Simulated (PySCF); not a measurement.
# AlGeH4F (SMILES [F][GeH2][AlH2]) at MP2/pcseg-1

Aim: the vertical singlet–triplet gap of AlGeH4F at MP2/pcseg-1, from 2 runs. The job is set up through a Python script.

The calculation is run with PySCF 2.14.0.

**1. The system as given**

The species is AlGeH4F (7 atoms), meant as a singlet with charge 0. SMILES: `[F][GeH2][AlH2]`. The coordinates come from a PBE0-D4/def2-TZVP relaxation.

Bond lengths: F1–Ge2 1.758 Å, Ge2–Al3 2.493 Å, Ge2–H4 1.545 Å, Ge2–H5 1.546 Å, Al3–H6 1.587 Å, Al3–H7 1.583 Å. Angles: F1–Ge2–Al3 108.2°, F1–Ge2–H4 104.5°, F1–Ge2–H5 104.5°, Al3–Ge2–H4 115.6°, Al3–Ge2–H5 115.7°, Ge2–Al3–H6 118.2°, Ge2–Al3–H7 120.5°, H4–Ge2–H5 107.3°, H6–Al3–H7 121.3°.

**2. A single-point energy at MP2/pcseg-1**

job.py reads:

```python
from pyscf import gto, mp

mol = gto.M(
    atom='''
F   -2.229200   0.085200   0.223500
Ge  -0.744100  -0.302600  -0.633200
Al   1.179800   0.371100   0.802700
H   -0.856100  -1.814100  -0.935500
H   -0.868400   0.445700  -1.979900
H    2.647700   0.124500   0.252800
H    0.931500   1.022100   2.223800
''',
    basis='pcseg-1',
    spin=0,
    verbose=3,
    max_memory=1860,
    charge=0,
)

mf = mol.RHF()
mf.conv_tol = 1e-10
mf.kernel()
if not mf.converged:
    mf = mf.newton().run(mf.mo_coeff, mf.mo_occ)

pt = mp.MP2(mf, frozen=15).run()
energy = pt.e_tot
print(f'total energy: {energy:.8f} hartree')
```

On the command line:

```bash
$ OMP_NUM_THREADS=1 python job.py
```

What it wrote:

```text
converged SCF energy = -2418.74063279466
E(RMP2) = -2419.09187604156  E_corr = -0.351243246899101
E(SCS-RMP2) = -2419.09380752421  E_corr = -0.353174729552075
total energy: -2419.09187604 hartree
```

It took 2.4 s on 1 thread of Arm Neoverse V1, shared host; peak memory 0.17 GiB.

**3. The triplet at the same level**

run.py reads:

```python
from pyscf import gto, mp

mol = gto.M(
    atom='''
F     -4.212577     0.161005     0.422354
Ge    -1.406145    -0.571831    -1.196575
Al     2.229499     0.701277     1.516883
H     -1.617795    -3.428152    -1.767839
H     -1.641038     0.842251    -3.741469
H      5.003428     0.235271     0.477723
H      1.760280     1.931489     4.202373
''',
    spin=2,
    verbose=3,
    charge=0,
    basis='pcseg-1',
    unit='bohr',
    max_memory=1860,
)

hf = mol.UHF()
hf.conv_tol = 1e-10
hf.kernel()
if not hf.converged:
    hf = hf.newton().run(hf.mo_coeff, hf.mo_occ)

pt = mp.MP2(hf, frozen=15).run()
energy = pt.e_tot
print(f'total energy: {energy:.8f} hartree')
```

On the command line:

```bash
$ OMP_NUM_THREADS=1 python run.py
```

What it wrote:

```text
WARN: HOMO -0.0192717813004939 >= LUMO -0.252318001771319

converged SCF energy = -2418.59795196638  <S^2> = 2.0103456  2S+1 = 3.0068891
E(UMP2) = -2418.94443107876  E_corr = -0.346479112377437
E(SCS-UMP2) = -2418.94322499879  E_corr = -0.345273032411017
total energy: -2418.94443108 hartree
```

It took 3.6 s on 1 thread of Arm Neoverse V1, shared host; peak memory 0.18 GiB.

**4. Outcome**

Level: MP2/pcseg-1, 15 core orbitals frozen.

```
                                                           quantity           value
                                              singlet: total energy  -2419.09188 Eh
                      singlet: dipole moment (Hartree–Fock density)          2.96 D
                       singlet: HOMO energy (Hartree–Fock orbitals)       -10.53 eV
                       singlet: LUMO energy (Hartree–Fock orbitals)         0.19 eV
                     singlet: HOMO–LUMO gap (Hartree–Fock orbitals)        10.72 eV
              singlet: correlation energy (15 core orbitals frozen)      -351.2 mEh
                                              triplet: total energy  -2418.94443 Eh
                      triplet: dipole moment (Hartree–Fock density)          3.30 D
triplet: HOMO energy (Hartree–Fock orbitals) (highest over α and β)        -6.35 eV
 triplet: LUMO energy (Hartree–Fock orbitals) (lowest over α and β)        -2.89 eV
              triplet: correlation energy (15 core orbitals frozen)      -346.5 mEh
                         triplet: ⟨S²⟩ of the reference determinant           2.010
                   vertical energy of the triplet above the singlet        4.012 eV
```

What this shows: At this shape the triplet lies 4.01 eV (93 kcal/mol) above the singlet.
